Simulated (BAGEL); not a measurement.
# AlSiH3ClF (SMILES [F][Al]([SiH3])[Cl]) at B3LYP/cc-pVDZ (density fitting with qzvpp-jkfit)

What is the energy change on altering one bond length of AlSiH3ClF at B3LYP/cc-pVDZ (density fitting with qzvpp-jkfit)? 

The calculation is run with BAGEL 1.2.2.

4 further runs of the same task are left out: 3 that didn't finish, 1 set aside as unsound or not needed.

## (1) The molecule

The species is AlSiH3ClF (7 atoms), meant as a singlet with charge 0. SMILES: `[F][Al]([SiH3])[Cl]`. Geometry: relaxed at PBE0-D4/def2-TZVP.

Bond lengths: F1–Al2 1.645 Å, Al2–Si3 2.432 Å, Al2–Cl4 2.088 Å, Si3–H5 1.488 Å, Si3–H6 1.488 Å, Si3–H7 1.486 Å. Angles: F1–Al2–Si3 119.9°, F1–Al2–Cl4 116.6°, Si3–Al2–Cl4 123.5°, Al2–Si3–H5 109.7°, Al2–Si3–H6 109.8°, Al2–Si3–H7 110.9°, H5–Si3–H6 108.4°, H5–Si3–H7 109.0°, H6–Si3–H7 109.0°.

## (2) A single-point energy at B3LYP/cc-pVDZ (density fitting with qzvpp-jkfit)

File job.json:

```json
{ "bagel": [

{
  "title": "molecule",
  "basis": "cc-pvdz.json",
  "df_basis": "qzvpp-jkfit",
  "angstrom": true,
  "geometry": [
    { "atom": "F", "xyz": [      -0.456800,      -2.434100,       0.809200 ] },
    { "atom": "Al", "xyz": [      -0.779600,      -1.077000,      -0.062600 ] },
    { "atom": "Si", "xyz": [       0.707200,       0.841800,       0.088400 ] },
    { "atom": "Cl", "xyz": [      -2.489200,      -1.118300,      -1.261400 ] },
    { "atom": "H", "xyz": [       2.075200,       0.453200,      -0.349700 ] },
    { "atom": "H", "xyz": [       0.781900,       1.311300,       1.498400 ] },
    { "atom": "H", "xyz": [       0.222600,       1.955200,      -0.768100 ] }
  ]
},

{ "title": "ks", "xc_func": "b3lyp" },

{ "title": "print", "file": "orbitals.molden", "orbitals": true }

]}
```

The basis set cc-pVDZ is read from a file made from the Basis Set Exchange's data (not shown).

On the command line:

```bash
$ BAGEL_NUM_THREADS=1 BAGEL job.json > job.out
```

Log:

```text
* using 1 threads per process

  ===============================================================
  ===============================================================

  *** Geometry ***

  { "atom" : "F", "xyz" : [     -0.863227,     -4.599782,      1.529166 ] },
  { "atom" : "Al", "xyz" : [     -1.473230,     -2.035235,     -0.118297 ] },
  { "atom" : "Si", "xyz" : [      1.336414,      1.590771,      0.167052 ] },
  { "atom" : "Cl", "xyz" : [     -4.703906,     -2.113281,     -2.383701 ] },
  { "atom" : "H", "xyz" : [      3.921560,      0.856424,     -0.660837 ] },
  { "atom" : "H", "xyz" : [      1.477577,      2.477998,      2.831566 ] },
  { "atom" : "H", "xyz" : [      0.420653,      3.694793,     -1.451499 ] },

  Number of auxiliary basis functions:      515

  Since a DF basis is specified, we compute 2- and 3-index integrals:
    o Being stored without compression. Storage requirement is 0.028 GB

  Number of basis functions:       83
  Number of electrons      :       56

    * METHOD: MOLECULE                             0.23

  *** Kohn-Sham DFT ***

    * Removing 11571 points whose weight is below 1.00e-10
    * Grid points: 92771

  === Nuclear Repulsion ===
   240.1914480576

       - DIIS with orbital gradients will be used.

  === KS iteration (b3lyp / cc-pvdz.json) ===
      0      -1071.72088275          0.08478660           0.35
      1      -1020.49112996          0.10570860           0.35
      2       -938.22456100          0.12332561           0.35
      3      -1078.68437872          0.09659596           0.35
      4      -1084.78065193          0.08204509           0.35
      5      -1091.94738303          0.04982119           0.38
      6      -1093.79889874          0.01115555           0.34
      7      -1093.84342919          0.01026422           0.34
      8      -1093.96003702          0.00149633           0.33
      9      -1093.95981893          0.00156373           0.32
     10      -1093.96179839          0.00020338           0.35
     11      -1093.96183315          0.00003409           0.34
     12      -1093.96183389          0.00000622           0.33
     13      -1093.96183391          0.00000282           0.32
     14      -1093.96183392          0.00000053           0.33
     15      -1093.96183392          0.00000017           0.35
     16      -1093.96183392          0.00000012           0.34
     17      -1093.96183392          0.00000004           0.34
     18      -1093.96183392          0.00000001           0.34
    * SCF iteration converged.

    * Permanent dipole moment:
           (   -0.346522,    -0.571466,     0.022922) a.u.

    * METHOD: KS                                   7.06

    * METHOD: PRINT                                0.01

  ===============================================================
```

Run time: 7.8 s. Hardware: 1 thread of Arm Neoverse V2, shared host; peak memory 0.4 GiB.

## (3) The distorted shape at the same level

File input.json:

```json
{ "bagel": [

{
  "title": "molecule",
  "basis": "cc-pvdz.json",
  "df_basis": "qzvpp-jkfit",
  "angstrom": "true",
  "geometry": [
    { "atom": "F", "xyz": [   -0.662013,   -2.375806,    0.874919 ] },
    { "atom": "Al", "xyz": [   -0.984813,   -1.018706,    0.003119 ] },
    { "atom": "Si", "xyz": [    0.501987,    0.900094,    0.154119 ] },
    { "atom": "Cl", "xyz": [   -2.694413,   -1.060006,   -1.195681 ] },
    { "atom": "H", "xyz": [    2.075200,    0.453200,   -0.349700 ] },
    { "atom": "H", "xyz": [    0.576687,    1.369594,    1.564119 ] },
    { "atom": "H", "xyz": [    0.017387,    2.013494,   -0.702381 ] }
  ]
},
{
  "title": "ks",
  "xc_func": "b3lyp"
},
{
  "title": "print",
  "file": "orbitals.molden",
  "orbitals": "true"
}

]}
```

The basis set cc-pVDZ is read from a file made from the Basis Set Exchange's data (not shown).

On the command line:

```bash
$ BAGEL_NUM_THREADS=1 BAGEL input.json > input.out
```

Log:

```text
* using 1 threads per process

  ===============================================================
  ===============================================================

  *** Geometry ***

  { "atom" : "F", "xyz" : [     -1.251023,     -4.489623,      1.653357 ] },
  { "atom" : "Al", "xyz" : [     -1.861027,     -1.925075,      0.005894 ] },
  { "atom" : "Si", "xyz" : [      0.948618,      1.700931,      0.291243 ] },
  { "atom" : "Cl", "xyz" : [     -5.091703,     -2.003121,     -2.259510 ] },
  { "atom" : "H", "xyz" : [      3.921560,      0.856424,     -0.660837 ] },
  { "atom" : "H", "xyz" : [      1.089780,      2.588158,      2.955757 ] },
  { "atom" : "H", "xyz" : [      0.032857,      3.804952,     -1.327308 ] },

  Number of auxiliary basis functions:      515

  Since a DF basis is specified, we compute 2- and 3-index integrals:
    o Being stored without compression. Storage requirement is 0.028 GB

  Number of basis functions:       83
  Number of electrons      :       56

    * METHOD: MOLECULE                             0.23

  *** Kohn-Sham DFT ***

    * Removing 11411 points whose weight is below 1.00e-10
    * Grid points: 92931

  === Nuclear Repulsion ===
   239.3199112359

       - DIIS with orbital gradients will be used.

  === KS iteration (b3lyp / cc-pvdz.json) ===
      0      -1071.86385044          0.08395758           0.34
      1      -1021.12924126          0.09893743           0.35
      2       -939.13170219          0.12520789           0.34
      3      -1080.74947888          0.07503060           0.33
      4      -1084.38867142          0.08840490           0.33
      5      -1088.30219731          0.06903064           0.38
      6      -1092.93793625          0.03235733           0.33
      7      -1068.13314162          0.14091920           0.34
      8      -1093.57834578          0.02186026           0.35
      9      -1093.88059378          0.00852163           0.33
     10      -1093.93451205          0.00402496           0.34
     11      -1093.95079680          0.00055800           0.34
     12      -1093.95112192          0.00009023           0.34
     13      -1093.95112854          0.00001938           0.34
     14      -1093.95112874          0.00001037           0.33
     15      -1093.95112881          0.00000068           0.34
     16      -1093.95112881          0.00000027           0.34
     17      -1093.95112881          0.00000010           0.33
     18      -1093.95112881          0.00000002           0.36
     19      -1093.95112881          0.00000000           0.33
    * SCF iteration converged.

    * Permanent dipole moment:
           (   -0.233416,    -0.586197,    -0.003789) a.u.

    * METHOD: KS                                   7.24

    * METHOD: PRINT                                0.01

  ===============================================================
```

It took 7.8 s on 1 thread of Arm Neoverse V2, shared host; peak memory 0.4 GiB.

## (4) Outcome

Level: B3LYP/cc-pVDZ (density fitting with qzvpp-jkfit).

| quantity | value |
| --- | --- |
| first shape: total energy | -1093.96183 Eh |
| first shape: dipole moment | 1.70 D |
| first shape: HOMO energy | -8.23 eV |
| first shape: LUMO energy | -1.75 eV |
| first shape: HOMO–LUMO gap | 6.48 eV |
| distorted shape: total energy | -1093.95113 Eh |
| distorted shape: dipole moment | 1.60 D |
| distorted shape: HOMO energy | -8.24 eV |
| distorted shape: LUMO energy | -1.86 eV |
| distorted shape: HOMO–LUMO gap | 6.39 eV |
| energy change with the Si3–H5 bond stretched from 1.488 to 1.711 Å | 0.291 eV |

**Reading.** With the Si3–H5 bond stretched from 1.488 to 1.711 Å the energy rises by 0.29 eV (6.7 kcal/mol). The first shape isn't relaxed at this level, so the change isn't measured from a minimum.
